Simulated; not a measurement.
**FeCo3: a trial structure relaxed**

Aim: relax FeCo3 from this start, BiF3 (D0_3) type (Fm-3m, No. 225), and see where it ends.

Method: DFT PBE, scalar-relativistic, plane waves, PAW.

**1. Starting point**

The structure is cubic, space group Fm-3m (No. 225). The conventional cell has a = 5.740 Å, b = 5.740 Å, c = 5.740 Å, α = 90.00°, β = 90.00°, γ = 90.00°. Fe (site symmetry m-3m) is surrounded by 8 Co at 2.49 Å. Around Co (site symmetry m-3m) lie 8 Co at 2.49 Å. Around Co (site symmetry -43m) lie 4 Fe at 2.49 Å and 4 Co at 2.49 Å.

As a file:

```cif
data_structure
_symmetry_space_group_name_H-M 'P 1'
_symmetry_Int_Tables_number 1
_cell_length_a 4.0591
_cell_length_b 4.0591
_cell_length_c 4.0591
_cell_angle_alpha 60.000
_cell_angle_beta 60.000
_cell_angle_gamma 60.000
_cell_volume 47.29
loop_
_atom_site_label
_atom_site_type_symbol
_atom_site_fract_x
_atom_site_fract_y
_atom_site_fract_z
_atom_site_occupancy
Fe1 Fe 0.00000 0.00000 0.00000 1
Co1 Co 0.50000 0.50000 0.50000 1
Co2 Co 0.25000 0.25000 0.25000 1
Co3 Co 0.75000 0.75000 0.75000 1
```

**2. Quick check of gap, pressure and forces**

The input, input.yaml:

```yaml
crystal:
  lattice:
    - [0.0, 2.8702297571, 2.8702297571]
    - [2.8702297571, 0.0, 2.8702297571]
    - [2.8702297571, 2.8702297571, 0.0]
  atoms:
    - { symbol: Fe, position: [0.0, 0.0, 0.0], spin: 4.0 }
    - { symbol: Co, position: [0.5, 0.5, 0.5], spin: 3.0 }
    - { symbol: Co, position: [0.25, 0.25, 0.25], spin: 3.0 }
    - { symbol: Co, position: [0.75, 0.75, 0.75], spin: 3.0 }
basis:
  ecutwfc: 420
kpoints:
  mp_grid: { grid: [6, 6, 6] }
hamiltonian:
  xc: pbe
scf:
  occupations: { method: gaussian, width: 0.1 }
  lower_state_search: "off"
output:
  forces: true
  stress: true
  eigenvalues: true
  populations: true
magnetization:
  spin_polarized: true
```

On the command line:

```bash
dft run input.yaml --threads 1 --pin off --max-ram 2560MiB --backend cpu --events-out ev --progress --plain --runs-dir out
```

The log of the run, cut to the lines that bear on the results:

```text
Warning: RAYON_NUM_THREADS=1 ignored (pool sized by the plan → 1); use --threads N
[...]
Pseudopotentials: kind: paw
Pseudopotential: Fe, paw, valence charge 16, recommended cutoff 420 eV (normal), Fe.paw
Pseudopotential: Co, paw, valence charge 17, recommended cutoff 420 eV (normal), Co.paw
Functional definition: PBE
[...]
Crystal: 4 atoms, lattice volume = 47.291 Å³
Basis set: ecut = 420 eV, 941 PW (Γ), exchange–correlation on 60×60×60 points (8 copies of the dense FFT grid, shifted against one another)
Bands: 48, of which v1, the nominal top of the filled ones, is band 34 counted from 1 (33 counted from 0)
Symmetry: 48 space group operations
Space group: Fm-3m (ITA 225), of the structure as read, at distance tolerance 3.6e-5 Å
Magnetic group: BNS 225.116 (UNI 1618), of the structure as read, at distance tolerance 3.6e-5 Å
k-points: 16 of 216
[...]
Starting moments: Σ|m| = 13 μB on 4 of 4 sites
[...]
SCF iter   1: F=—  HF=-19857.929730 eV  |F-HF|=—  |Δ(HF+E_count)|=         —  Δρ=1.06e-1 (↑1.06e-1 ↓8.28e-2)  dr2=1.15e0  dr2_m=3.57e0  M=8.828 μB ∫|m|=9.202 μB  β_m=0.30  ethr=1.71e-3  ⟨swp⟩=1.2  Hψ=6920  notcnv=0
[...]
spin=Collinear: Kerker preconditioning applied to the charge; magnetization (m = ρ↑ − ρ↓) channel mixes plain (no charge-response kernel on spin).
spin-set hold released at iteration 1 (the charge has settled, or the pull on large starting moments outlasts its swing): the magnetisation degrees of freedom join the quasi-Newton model from the next iteration; the mixer history was flushed
[...]
SCF iter  14: F=-19858.782203 eV  HF=-19858.782203 eV  |F-HF|=2.06e-8  |Δ(HF+E_count)|=   1.08e-8  Δρ=5.90e-6 (↑2.89e-6 ↓5.90e-6)  dr2=2.60e-8  dr2_m=2.45e-9  M=8.254 μB ∫|m|=8.801 μB  ethr=1.49e-10  ⟨swp⟩=6.8  Hψ=6256  notcnv=0
[...]
SCF converged after 14 iterations
Magnetization: 8.2544 μB (37.6272 up, 29.3728 down)
Absolute magnetization: 8.8013 μB (∫|ρ↑−ρ↓|, with the PAW one-centre terms)
Spin contamination: 0.1383 ħ² per cell (⟨S²⟩ above its minimum at these occupations)
Per-site moments (μB) at R_I (Å): [(2.7772007274691033, 1.0253479022929886), (1.9219427823049016, 1.0253479022929883), (1.8937449911284703, 1.0253479022929888), (1.8937449911284705, 1.0253479022929883)]
Free energy (F): -19858.782203 eV
[...]
E sigma→0 (E₀):  -19858.767108 eV
Entropy (-TS):   -0.030191 eV (-7.548 meV/atom)
Fermi energy:    17.422686 eV
[...]
--- Forces (eV/Å), atoms counted from 1 ---
  atom   1  Fe    -0.00000000    -0.00000000    -0.00000000
  atom   2  Co     0.00000000    -0.00000000    -0.00000000
  atom   3  Co    -0.00000000     0.00000000     0.00000000
  atom   4  Co     0.00000000     0.00000000    -0.00000000
[...]
--- Stress (GPa, compression-positive) ---
       -7.789880       0.000000       0.000000
       -0.000000      -7.789880      -0.000000
        0.000000      -0.000000      -7.789880
  P = ⅓ Tr σ = -7.7899 GPa (-77.899 kbar)
--- Band table (eV; the first three rows and the last of 32) ---
[...]
--- Löwdin populations: 4 sites ---
  site symbol       q [e]    m [muB]
     0     Fe     15.7570     2.8437
     1     Co     16.7322     1.9088
     2     Co     16.7519     1.8870
     3     Co     16.7519     1.8870
  spilling = 0.015031 (of n_electrons = 67.000000)
```

Run time: 5.9 s. Hardware: 1 thread of Intel Xeon Platinum 8375C at 2.90GHz (Ice Lake), shared host; peak memory 0.41 GiB.

Per atom:

```
atom  moment in the atom's sphere (μB)  Löwdin electrons
 Fe1                              2.78             15.76
 Co2                              1.92             16.73
 Co3                              1.89             16.75
 Co4                              1.89             16.75
```

The Löwdin counts miss 1.01 of the 67 electrons, which the atomic orbitals do not span, so they are no charges.

The probe gives pressure -7.8 GPa, largest force 0.00 eV/Å, gap on this mesh none (metal). Stress or forces are large, so a loose relaxation on a coarse mesh comes first.

**3. Rough relaxation on the coarse mesh**

The input, input.yaml:

```yaml
crystal:
  lattice:
    - [0.0, 2.8702297571, 2.8702297571]
    - [2.8702297571, 0.0, 2.8702297571]
    - [2.8702297571, 2.8702297571, 0.0]
  atoms:
    - { symbol: Fe, position: [0.0, 0.0, 0.0], spin: 3.05 }
    - { symbol: Co, position: [0.5, 0.5, 0.5], spin: 2.11 }
    - { symbol: Co, position: [0.25, 0.25, 0.25], spin: 2.08 }
    - { symbol: Co, position: [0.75, 0.75, 0.75], spin: 2.08 }
basis:
  ecutwfc: 420
kpoints:
  mp_grid: { grid: [6, 6, 6] }
hamiltonian:
  xc: pbe
scf:
  occupations: { method: gaussian, width: 0.1 }
  lower_state_search: "off"
output:
  forces: true
  stress: true
  eigenvalues: true
  populations: true
magnetization:
  spin_polarized: true
relax:
  adjacent_minimum: "off"
  f_tol: 0.04
  max_steps: 70
  cell: { stress_tol: 0.4 }
```

On the command line:

```bash
dft run input.yaml --threads 1 --pin off --max-ram 2560MiB --backend cpu --events-out ev --progress --plain --runs-dir out
```

The log of the run:

```text
Warning: RAYON_NUM_THREADS=1 ignored (pool sized by the plan → 1); use --threads N
Engine: dft, x86_64-unknown-linux-gnu
[... 4 set-up lines as earlier in the session ...]
  parameter kappa = 0.804
  parameter beta = 0.06672455060314922
  exchange = pbe_x(kappa = kappa, mu = beta*pi^2/3)
  correlation = pbe_c(beta = beta)
Crystal: 4 atoms, lattice volume = 47.291 Å³
Basis set: ecut = 420 eV, 941 PW (Γ), exchange–correlation on 60×60×60 points (8 copies of the dense FFT grid, shifted against one another)
Bands: 46, of which v1, the nominal top of the filled ones, is band 34 counted from 1 (33 counted from 0)
[... 2 set-up lines as earlier in the session ...]
Magnetic group: BNS 225.116 (UNI 1618), of the structure as read, at distance tolerance 3.6e-5 Å
k-points: 16 of 216
Non-local potential: Fe, projectors of the file, l = 0: 3, l = 1: 2, l = 2: 3, l = 3: 1
Non-local potential: Co, projectors of the file, l = 0: 3, l = 1: 2, l = 2: 3, l = 3: 1
PAW form: soft (Blöchl's): semilocal exchange-correlation on the pseudo side does not see the compensation charge
PAW one-centre angular grid: Fe, 590 points (default); XC on 64 Gauss nodes
PAW one-centre angular grid: Co, 590 points (default); XC on 64 Gauss nodes
Initial density: superposition of atomic densities (chi_scale 0.1, normalization cell)
Starting moments: Σ|m| = 9.32 μB on 4 of 4 sites
Initial wavefunctions: pseudopotential atomic-orbital guess
Functional: x = pbe(κ = 0.804, μ = 0.2195149727645171), c = pbe(β = 0.06672455060314922)
iter 1 solved again at ethr=1.81e-3 eV; its pass at ethr=3.10e-3 eV (dr2=1.21e0 eV) is discarded
SCF iter   1: F=—  HF=-19858.230492 eV  |F-HF|=—  |Δ(HF+E_count)|=         —  Δρ=4.85e-2 (↑2.43e-2 ↓4.85e-2)  dr2=1.22e0  dr2_m=2.88e-1  M=8.286 μB ∫|m|=8.380 μB  β_m=0.30  ethr=1.81e-3  ⟨swp⟩=1.5  Hψ=6377  notcnv=0
preconditioner: auto → Kerker (q_TF=auto, 2.891 Å⁻¹)  [metal: Δε(μ)=0.002 eV  Ē_g=8.519 eV  σ=0.100 eV  W_gap=0.01  n_scr=14 (ndim 8)  ℏωp=31.9 eV  f_vac=0.000  D(μ)=7.33/eV (n_scr^D=112)]
spin=Collinear: Kerker preconditioning applied to the charge; magnetization (m = ρ↑ − ρ↓) channel mixes plain (no charge-response kernel on spin).
SCF iter   2: F=—  HF=-19858.505429 eV  |F-HF|=—  |Δ(HF+E_count)|=   2.75e-1  Δρ=6.19e-2 (↑1.58e-2 ↓6.19e-2)  dr2=1.58e0  dr2_m=3.82e-1  M=8.298 μB ∫|m|=8.480 μB  β_m=0.30  ethr=1.81e-3  ⟨swp⟩=2.1  Hψ=1961  notcnv=0
SCF iter   3: F=—  HF=-19858.594097 eV  |F-HF|=—  |Δ(HF+E_count)|=   8.87e-2  Δρ=3.00e-2 (↑1.11e-2 ↓3.00e-2)  dr2=3.18e-1  dr2_m=1.21e-1  M=8.268 μB ∫|m|=8.511 μB  β_m=0.30  ethr=1.81e-3  ⟨swp⟩=2.0  Hψ=1917  notcnv=0  defer=38
SCF iter   4: F=—  HF=-19858.654781 eV  |F-HF|=—  |Δ(HF+E_count)|=   6.07e-2  Δρ=2.03e-2 (↑1.24e-2 ↓2.03e-2)  dr2=1.95e-1  dr2_m=6.74e-2  M=8.229 μB ∫|m|=8.527 μB  β_m=0.30  ethr=4.74e-4  ⟨swp⟩=2.0  Hψ=1881  notcnv=0  defer=75
SCF iter   5: F=—  HF=-19858.697903 eV  |F-HF|=—  |Δ(HF+E_count)|=   4.31e-2  Δρ=1.26e-2 (↑9.90e-3 ↓1.26e-2)  dr2=1.40e-2  dr2_m=4.73e-2  M=8.247 μB ∫|m|=8.593 μB  β_m=0.30  ethr=2.91e-4  ⟨swp⟩=2.0  Hψ=1666  notcnv=0  defer=77
SCF iter   6: F=—  HF=-19858.736818 eV  |F-HF|=—  |Δ(HF+E_count)|=   3.89e-2  Δρ=1.01e-2 (↑9.99e-3 ↓1.01e-2)  dr2=1.84e-2  dr2_m=3.88e-2  M=8.244 μB ∫|m|=8.627 μB  β_m=0.30  ethr=2.09e-5  ⟨swp⟩=2.0  Hψ=2788  notcnv=0  defer=93
SCF iter   7: F=—  HF=-19858.753193 eV  |F-HF|=—  |Δ(HF+E_count)|=   1.64e-2  Δρ=7.52e-3 (↑7.33e-3 ↓7.52e-3)  dr2=2.63e-3  dr2_m=2.32e-2  M=8.241 μB ∫|m|=8.659 μB  β_m=1.00  ethr=2.09e-5  ⟨swp⟩=1.5  Hψ=1417  notcnv=0  defer=93
SCF iter   8: F=—  HF=-19858.767188 eV  |F-HF|=—  |Δ(HF+E_count)|=   1.40e-2  Δρ=2.66e-3 (↑2.26e-3 ↓2.66e-3)  dr2=1.60e-3  dr2_m=2.24e-3  M=8.226 μB ∫|m|=8.727 μB  β_m=1.00  ethr=3.93e-6  ⟨swp⟩=2.0  Hψ=2455  notcnv=0  defer=93
SCF iter   9: F=—  HF=-19858.772305 eV  |F-HF|=—  |Δ(HF+E_count)|=   5.12e-3  Δρ=1.43e-3 (↑1.43e-3 ↓4.45e-4)  dr2=7.07e-4  dr2_m=2.93e-4  M=8.226 μB ∫|m|=8.750 μB  β_m=1.00  ethr=2.38e-6  ⟨swp⟩=2.1  Hψ=1909  notcnv=0  defer=93
SCF iter  10: F=—  HF=-19858.776210 eV  |F-HF|=—  |Δ(HF+E_count)|=   3.91e-3  Δρ=1.01e-3 (↑2.56e-4 ↓1.01e-3)  dr2=2.87e-4  dr2_m=1.52e-4  M=8.233 μB ∫|m|=8.765 μB  β_m=0.30  ethr=1.05e-6  ⟨swp⟩=2.0  Hψ=2171  notcnv=0  defer=93
Mixer restart at iter 10: flushing history
spin-set hold released at iteration 10 (site moments contracting): the magnetisation degrees of freedom join the quasi-Newton model from the next iteration; the mixer history was flushed
SCF iter  11: F=—  HF=-19858.778963 eV  |F-HF|=—  |Δ(HF+E_count)|=   2.75e-3  Δρ=1.12e-3 (↑4.14e-4 ↓1.12e-3)  dr2=3.14e-4  dr2_m=2.07e-4  M=8.238 μB ∫|m|=8.773 μB  β_m=0.65  ethr=4.29e-7  ⟨swp⟩=2.1  Hψ=2218  notcnv=0  defer=93
SCF iter  12: F=—  HF=-19858.782748 eV  |F-HF|=—  |Δ(HF+E_count)|=   3.79e-3  Δρ=4.95e-3 (↑1.69e-3 ↓4.95e-3)  dr2=1.70e-2  dr2_m=1.33e-3  M=8.245 μB ∫|m|=8.783 μB  β_m=0.37  ethr=4.29e-7  ⟨swp⟩=2.0  Hψ=2462  notcnv=0  defer=93  recentre
SCF iter  13: F=—  HF=-19858.782006 eV  |F-HF|=—  |Δ(HF+E_count)|=   7.42e-4  Δρ=1.09e-3 (↑5.28e-4 ↓1.09e-3)  dr2=5.06e-4  dr2_m=1.57e-4  M=8.248 μB ∫|m|=8.790 μB  β_m=0.48  ethr=4.29e-7  ⟨swp⟩=2.0  Hψ=2441  notcnv=0  defer=93
SCF iter  14: F=—  HF=-19858.782270 eV  |F-HF|=—  |Δ(HF+E_count)|=   2.64e-4  Δρ=1.60e-3 (↑4.62e-4 ↓1.60e-3)  dr2=1.32e-3  dr2_m=2.62e-4  M=8.256 μB ∫|m|=8.800 μB  β_m=0.40  ethr=4.29e-7  ⟨swp⟩=2.0  Hψ=2419  notcnv=0  defer=94
SCF iter  15: F=—  HF=-19858.782229 eV  |F-HF|=—  |Δ(HF+E_count)|=   4.09e-5  Δρ=7.85e-5 (↑5.50e-5 ↓7.85e-5)  dr2=1.48e-6  dr2_m=9.64e-7  M=8.254 μB ∫|m|=8.800 μB  β_m=0.47  ethr=4.29e-7  ⟨swp⟩=1.8  Hψ=1642  notcnv=0  defer=94
SCF iter  16: F=—  HF=-19858.782202 eV  |F-HF|=—  |Δ(HF+E_count)|=   2.66e-5  Δρ=5.99e-5 (↑2.58e-5 ↓5.99e-5)  dr2=1.10e-6  dr2_m=3.07e-7  M=8.254 μB ∫|m|=8.800 μB  β_m=0.73  ethr=2.20e-9  ⟨swp⟩=2.1  Hψ=2400  notcnv=0  defer=97
SCF iter  17: F=—  HF=-19858.782203 eV  |F-HF|=—  |Δ(HF+E_count)|=   9.75e-7  Δρ=5.01e-5 (↑3.07e-5 ↓5.01e-5)  dr2=1.84e-6  dr2_m=1.29e-7  M=8.254 μB ∫|m|=8.801 μB  β_m=0.63  ethr=1.65e-9  ⟨swp⟩=2.0  Hψ=2155  notcnv=0  defer=97
SCF iter  18: F=—  HF=-19858.782203 eV  |F-HF|=—  |Δ(HF+E_count)|=   1.47e-7  Δρ=2.28e-5 (↑6.48e-6 ↓2.28e-5)  dr2=2.67e-7  dr2_m=3.86e-8  M=8.254 μB ∫|m|=8.801 μB  β_m=0.82  ethr=1.65e-9  ⟨swp⟩=2.0  Hψ=1847  notcnv=0  defer=97
SCF iter  19: F=—  HF=-19858.782203 eV  |F-HF|=—  |Δ(HF+E_count)|=   5.87e-8  Δρ=2.67e-5 (↑6.91e-6 ↓2.67e-5)  dr2=4.62e-7  dr2_m=4.50e-8  M=8.254 μB ∫|m|=8.801 μB  β_m=0.91  ethr=3.99e-10  ⟨swp⟩=1.6  Hψ=1468  notcnv=0  defer=97
SCF iter  20: F=-19858.782203 eV  HF=-19858.782203 eV  |F-HF|=2.53e-8  |Δ(HF+E_count)|=   1.95e-8  Δρ=7.19e-6 (↑3.53e-6 ↓7.19e-6)  dr2=3.04e-8  dr2_m=2.34e-9  M=8.254 μB ∫|m|=8.801 μB  ethr=1.49e-10  ⟨swp⟩=7.0  Hψ=5659  notcnv=0
SCF 1 converged in 20 iterations: F = -19858.782203 eV  dr2 = 3.04e-8
relax step   1: F+E_penalty+E_count = -19858.78220322 eV  Δ(F+E_penalty+E_count) = +0.000e0 eV  max|allowed force component| = 4.048e-18 eV/Å  Δτ_max = 0.0000 Å  P = -7.789 GPa  Ω = 47.291 Å³  (20 SCF iters, dr2 threshold 1.00e-7 eV, accepted)
[... 18 lines left out ...]
relax step   2: F+E_penalty+E_count = -19858.82818559 eV  Δ(F+E_penalty+E_count) = -4.598e-2 eV  max|allowed force component| = 5.262e-17 eV/Å  Δτ_max = 0.0000 Å  P = -3.103 GPa  Ω = 45.990 Å³  energy of the carried Pulay correction = +1.292e-3 eV  (9 SCF iters, dr2 threshold 4.00e-7 eV, accepted)
[... 14 lines left out ...]
relax step   3: F+E_penalty+E_count = -19858.83644430 eV  Δ(F+E_penalty+E_count) = -8.259e-3 eV  max|allowed force component| = 3.816e-17 eV/Å  Δτ_max = 0.0000 Å  P = +0.269 GPa  Ω = 45.168 Å³  energy of the carried Pulay correction = +2.127e-3 eV  (9 SCF iters, dr2 threshold 4.00e-7 eV, accepted)
[... 16 lines left out ...]
relax step   4: F+E_penalty+E_count = -19858.83456350 eV  Δ(F+E_penalty+E_count) = +1.881e-3 eV  max|allowed force component| = 6.014e-17 eV/Å  Δτ_max = 0.0000 Å  P = +0.252 GPa  Ω = 45.168 Å³  stress off target by 2.52e-1 GPa  SCF on the basis re-selected at this cell (its energy is not comparable with the rows above)  (10 SCF iters)
basis re-selected at this cell: Δ(F+E_penalty+E_count) = +1.881e-3 eV, ΔP = -0.017 GPa vs the last step (what re-selecting the basis moved, of the pressure what is left beyond the Pulay correction that the steps carried, after the strain that the cell walked since its last selection, with what the two solves' SCF thresholds leave and, on support functions, any second-order correction that the steps lacked; it is no measure of the basis error at this ecutwfc). The dense FFT grid was sized anew with the basis: this SCF ran on 27×27×27 points, the steps before it on 30×30×30, so part of this shift can come from that change (see relax.cell in the input reference). This SCF's stress stands 2.52e-1 GPa from its target on what of the cell is left free (relax.cell.stress_tol is 4.00e-1 GPa) and its largest allowed force component is 6.01e-17 eV/Å (relax.f_tol is 4.00e-2 eV/Å): within both
SCF converged after 10 iterations
Magnetization: 8.0865 μB (37.5432 up, 29.4568 down)
Absolute magnetization: 8.5988 μB (∫|ρ↑−ρ↓|, with the PAW one-centre terms)
Spin contamination: 0.1268 ħ² per cell (⟨S²⟩ above its minimum at these occupations)
Per-site moments (μB) at R_I (Å): [(2.70415000426569, 1.0097683434904186), (1.8806745831922969, 1.009768343490418), (1.8571040487998485, 1.0097683434904188), (1.8571040487998476, 1.009768343490418)]
Free energy (F): -19858.834564 eV
Harris-Foulkes:  -19858.834564 eV  (|F-HF|=1.46e-10)
Internal energy: -19858.804392 eV  (E = F + TS)
E sigma→0 (E₀):  -19858.819478 eV
Entropy (-TS):   -0.030172 eV (-7.543 meV/atom)
Fermi energy:    18.401039 eV
--- Per-component energies (eV) ---
  E_band       = -985.555759
  E_kinetic    = 1705.859530
  E_local      = -10725.638760  (includes V_loc(G=0)·N_el)
  E_nonlocal   = 1582.331588
  E_hartree    = 4490.370681
  E_xc         = -593.655965
  E_vxc        = -765.645256  (∫ρ·V_xc dr)
  E_paw        = -5911.657103  (= ΣΔE_a)
  E_vpaw       = -1763.204995  (= ΣTr[D̂ρ^β])
  E_aug_tail   = 0.001238  (compensation charges beyond the density's cutoff)
  E_ewald      = -10406.415600
  E_smearing   = -0.030172  (= −TS)
  E_closure    = -0.000000  (closes the sum)
  Σ components = -19858.834564   (vs F -19858.834564, Δ=0.00e0)
--- Forces (eV/Å), atoms counted from 1 ---
  atom   1  Fe    -0.00000000    -0.00000000    -0.00000000
  atom   2  Co     0.00000000    -0.00000000     0.00000000
  atom   3  Co     0.00000000    -0.00000000    -0.00000000
  atom   4  Co     0.00000000     0.00000000     0.00000000
  max |Σ_I F_I| component: 9.25e-18 eV/Å
--- Stress (GPa, compression-positive) ---
        0.251940       0.000000       0.000000
        0.000000       0.251940       0.000000
       -0.000000       0.000000       0.251940
  P = ⅓ Tr σ = 0.2519 GPa (2.519 kbar)
--- Band table (eV; the first three rows and the last of 32) ---
  k-point 0 ↑: bands = ["-78.1482", "-78.0643", "-78.0612", "-70.2740", "-41.4290", "-41.4290", "-41.4290", "-41.3398", "-41.3398", "-41.3398", "-41.2638", "-41.2638", "-41.2638", "-36.3155", "-36.3155", "-36.3155", "9.2540", "13.0337", "13.0337", "14.4816", "14.4816", "14.4816", "14.5680", "14.5680", "14.5680", "15.3731", "15.3731", "15.3731", "16.4080", "16.4080", "16.5331", "16.5331", "16.8011", "16.8011", "17.5774", "17.5774", "17.5774", "26.1063", "26.1063", "26.1063", "26.1686", "26.1686", "26.1686", "27.5696", "27.5696", "27.5696"]
[... 3 lines left out ...]
--- Relaxed structure (3 steps of the walk, 3 accepted, 1 SCFs on fresh bases) ---
  F+E_penalty+E_count = -19858.83456350 eV   max|allowed force component| = 6.014e-17 eV/Å   (the final SCF, on the basis selected at the relaxed cell)
  cell:  # Å, volume = 45.1681 Å³
    - [7.1335208460538254e-34, 2.8266183027071787, 2.8266183027071787]
    - [2.8266183027071787, 7.1335208460538254e-34, 2.8266183027071787]
    - [2.8266183027071787, 2.8266183027071787, -1.5286116098686767e-34]
  atoms:
    - { symbol: Fe, position: [2.208005077313545e-35, -3.822166820491199e-35, 2.1817940611861682e-35] }
    - { symbol: Co, position: [0.5, 0.5, 0.5] }
    - { symbol: Co, position: [0.25, 0.25, 0.25] }
    - { symbol: Co, position: [0.7499999999999999, 0.7499999999999999, 0.7499999999999999] }
--- Löwdin populations: 4 sites ---
  site symbol       q [e]    m [muB]
     0     Fe     15.7743     2.7735
     1     Co     16.7361     1.8703
     2     Co     16.7496     1.8497
     3     Co     16.7496     1.8497
  spilling = 0.014783 (of n_electrons = 67.000000)
```

Run time: 20 s. Hardware: 1 thread of Intel Xeon Platinum 8375C at 2.90GHz (Ice Lake), shared host; peak memory 0.43 GiB.

The steps of the relaxation:

| step | energy from step 1 (eV/cell) | largest force component (eV/Å) | pressure (GPa) | volume (Å³) |
| --- | --- | --- | --- | --- |
| 1 | 0.0000 | 0.0000 | -7.79 | 47.29 |
| 2 | -0.0460 | 0.0000 | -3.10 | 45.99 |
| 3 | -0.0542 | 0.0000 | 0.27 | 45.17 |
| 4 | -0.0524 | 0.0000 | 0.25 | 45.17 |

Step 1 is the start. Step 4 repeats the geometry before it on a plane-wave basis chosen anew for that cell, so its energy need not be comparable with the rows above.

Lengths and angles in the start's conventional setting:

|  | before | after | change |
| --- | --- | --- | --- |
| a (Å) | 5.740 | 5.653 | -1.5 % |
| b (Å) | 5.740 | 5.653 | -1.5 % |
| c (Å) | 5.740 | 5.653 | -1.5 % |
| volume (Å³/atom) | 11.82 | 11.29 | -4.5 % |
| shortest distance (Å) | 2.486 | 2.448 | -1.5 % |
| space group (0.01 Å) | Fm-3m | Fm-3m | same |

The run keeps the 48 symmetry operations of the start, so it could not have lowered the symmetry.

Per atom:

```
atom  moment in the atom's sphere (μB)  Löwdin electrons
 Fe1                              2.70             15.77
 Co2                              1.88             16.74
 Co3                              1.86             16.75
 Co4                              1.86             16.75
```

The Löwdin counts miss 0.99 of the 67 electrons, which the atomic orbitals do not span, so they are no charges.

(Continued in part 2 of 2.)
